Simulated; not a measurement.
# In2BiSb: what a guessed cell relaxes into, part 2 of 2

Aim: relax a trial structure of In2BiSb and see where it ends.

DFT PBE, scalar-relativistic, plane waves, PAW. Earlier steps stand in the parts before.

## (4) Full relaxation

The end of the coarse run is the new start.

Contents of input.yaml:

```yaml
crystal:
  lattice:
    - [4.7033758285, 2.8e-09, 0.0]
    - [-2.3516879167, 4.0732429496, 0.0]
    - [0.0, 0.0, 32.1864708]
  atoms:
    - { symbol: In, position: [0.3333333333, 0.6666666667, 0.3253034539] }
    - { symbol: In, position: [0.6666666667, 0.3333333333, 0.2612401443] }
    - { symbol: Sb, position: [0.3333333333, 0.6666666667, 0.2284885581] }
    - { symbol: Bi, position: [0.6666666667, 0.3333333333, 0.3622326717] }
  periodic: [true, true, false]
basis:
  ecutwfc: 420
kpoints:
  mp_grid: { grid: [12, 12, 1] }
hamiltonian:
  xc: pbe
scf:
  occupations: { method: gaussian, width: 0.1 }
output:
  forces: true
  stress: true
  eigenvalues: true
  write_density: true
  write_potential: true
  elf: true
  volumetric_format: npy
relax:
  adjacent_minimum: "off"
  f_tol: 0.01
  max_steps: 80
  cell: { stress_2d_tol: 0.02 }
```

Command:

```
> dft run input.yaml --threads 1 --pin off --max-ram 2560MiB --backend cpu --events-out ev --progress --plain --runs-dir out
```

Log, shortened:

```text
Warning: RAYON_NUM_THREADS=1 ignored (pool sized by the plan → 1); use --threads N
[...]
Pseudopotentials: kind: paw
Pseudopotential: In, paw, valence charge 13, recommended cutoff 420 eV (normal), In.paw
Pseudopotential: Sb, paw, valence charge 15, recommended cutoff 420 eV (normal), Sb.paw
Pseudopotential: Bi, paw, valence charge 15, recommended cutoff 420 eV (normal), Bi.paw
Functional definition: PBE
[...]
Crystal: 4 atoms, lattice volume = 616.628 Å³
Basis set: ecut = 420 eV, 12029 PW (Γ), exchange–correlation on 64×64×432 points (8 copies of the dense FFT grid, shifted against one another)
Bands: 34, of which v1, the nominal top of the filled ones, is band 28 counted from 1 (27 counted from 0)
Symmetry: 6 space group operations
Space group: P3m1 (ITA 156), of the structure as read, at distance tolerance 8.5e-5 Å
k-points: 19 of 144 (time reversal used)
[...]
SCF iter   1: F=—  HF=-30076.452635 eV  |F-HF|=—  |Δ(HF+E_count)|=         —  Δρ=5.90e-4  dr2=7.74e-3  ethr=1.77e-3  ⟨swp⟩=10.1  Hψ=3672  notcnv=0
[...]
WARN: The output density's exchange-correlation potential varies sharply where the density is thin. Do not read a vacuum level from v_tot or v_xc, or from such a field of the output density. On a cell that repeats whose density bears no net charge and no dipole along the vacuum's axis use [...]
  atom   3  Sb     0.00000000    -0.00000000     0.00017129
  atom   4  Bi     0.00000000     0.00000000     0.00270111
[...]
--- 2D stress c σ (N/m, compression-positive) ---
        0.015150      -0.000000       0.000000
       -0.000000       0.015150       0.000000
        0.000000       0.000000       0.000000
  P = ½ c Tr σ = 0.0152 N/m
--- Band table (eV; the first three rows and the last of 19) ---
[...]
  ° read free of the cell's end (the report's vacuum.weakly_bound_levels)
--- Relaxed structure (1 steps of the walk, 1 accepted, 1 SCFs on fresh bases) ---
  F+E_penalty+E_count = -30076.45578769 eV   max|allowed force component| = 2.701e-3 eV/Å   (the final SCF, on the basis selected at the relaxed cell)
  cell:  # Å, volume = 616.6282 Å³
    - [4.703375828484595, 2.8145083021087455e-9, 0.0]
    - [-2.3516879166797335, 4.073242949606087, 0.0]
    - [0.0, 0.0, 32.1864708]
  atoms:
    - { symbol: In, position: [0.3333333333333333, 0.6666666666666667, 0.3253034539] }
    - { symbol: In, position: [0.6666666666666667, 0.3333333333333333, 0.2612401443] }
    - { symbol: Sb, position: [0.3333333333333333, 0.6666666666666667, 0.22848855809999996] }
    - { symbol: Bi, position: [0.6666666666666667, 0.3333333333333333, 0.3622326717] }
```

Wall time 3.4 min (1 thread of Arm Neoverse N1, shared host); peak memory 0.81 GiB.

Relaxation path:

| step | energy from step 1 (eV/cell) | largest force component (eV/Å) | area (Å²) |
| --- | --- | --- | --- |
| 1 | 0.0000 | 0.0027 | 19.158 |
| 2 | 0.0000 | 0.0027 | 19.158 |

Step 1 is the start. The plane-wave basis is chosen anew at step 2, where the geometry repeats and the energy can jump.

|  | before | after |
| --- | --- | --- |
| a (Å) | 4.703 | 4.703 |
| b (Å) | 4.703 | 4.703 |
| γ (°) | 120.0 | 120.0 |
| area (Å²/atom) | 4.79 | 4.79 |
| thickness between outermost nuclei (Å) | 4.30 | 4.30 |
| shortest distance (Å) | 2.913 | 2.913 |
| layer group | p3m1 (No. 69) | p3m1 (No. 69) |

Density in a lattice plane of the grid's cell (edges 4.70 and 32.19 Å, at 0.333 of the third edge), which holds In and Bi.

Ten even steps from ' ' (0.00 e/Å³) to '@' (7.67 e/Å³):
```
            
            
            
            
            
            
            
            
            
            
            
            
      ..##..
            
      ..@@..
            
            
            
            
            
```
Columns run along the first of these edges and rows up along the second, over one cell in 6 and 20 even steps from the bottom left corner. Atoms in the plane (fractional): In at (0.67, 0.26), Bi at (0.67, 0.36).

ELF in the same plane.

Ten even steps from '0' (0.00) to '9' (0.62):
```
000000
000000
000000
000000
000000
000000
000000
000000
000000
000000
000121
405989
747616
333434
767404
797111
010000
000000
000000
000000
```
Columns run along the first of these edges and rows up along the second, over one cell in 6 and 20 even steps from the bottom left corner. Atoms in the plane (fractional): In at (0.67, 0.26), Bi at (0.67, 0.36).

Both are smooth fields of the valence electrons: close to the nuclei they are not physical.

The highest ELF values outside the cores: 0.80 beside Sb, off the lines to its neighbours, 1.6 Å from Sb; 0.65 beside Bi, off the lines to its neighbours, 1.5 Å from Bi; 0.62 on the Sb–In line, 1.4 Å from Sb.

## (5) What came out

The summary covers parts 1 to 2. Changes of volume or cell count from the first structure of part 1.

```
                              quantity                                 value
symmetry at the end (tolerance 0.05 Å)             layer group p3m1 (No. 69)
                          relaxed cell  a = 4.703 Å, b = 4.703 Å, γ = 120.0°
                                  area                          4.79 Å²/atom
    thickness between outermost nuclei                                4.30 Å
              energy over the elements                         +0.07 eV/atom
                       gap on the mesh                          none (metal)
```

The layer group p3m1 (No. 69) is kept, and the area per atom shrinks by 6.6 % from the first guess. With a positive formation energy it can't be a ground state. No finished test with a distortion of lower symmetry is shown, so the end may be a saddle point. Spin-orbit coupling is left out for Bi, Sb.
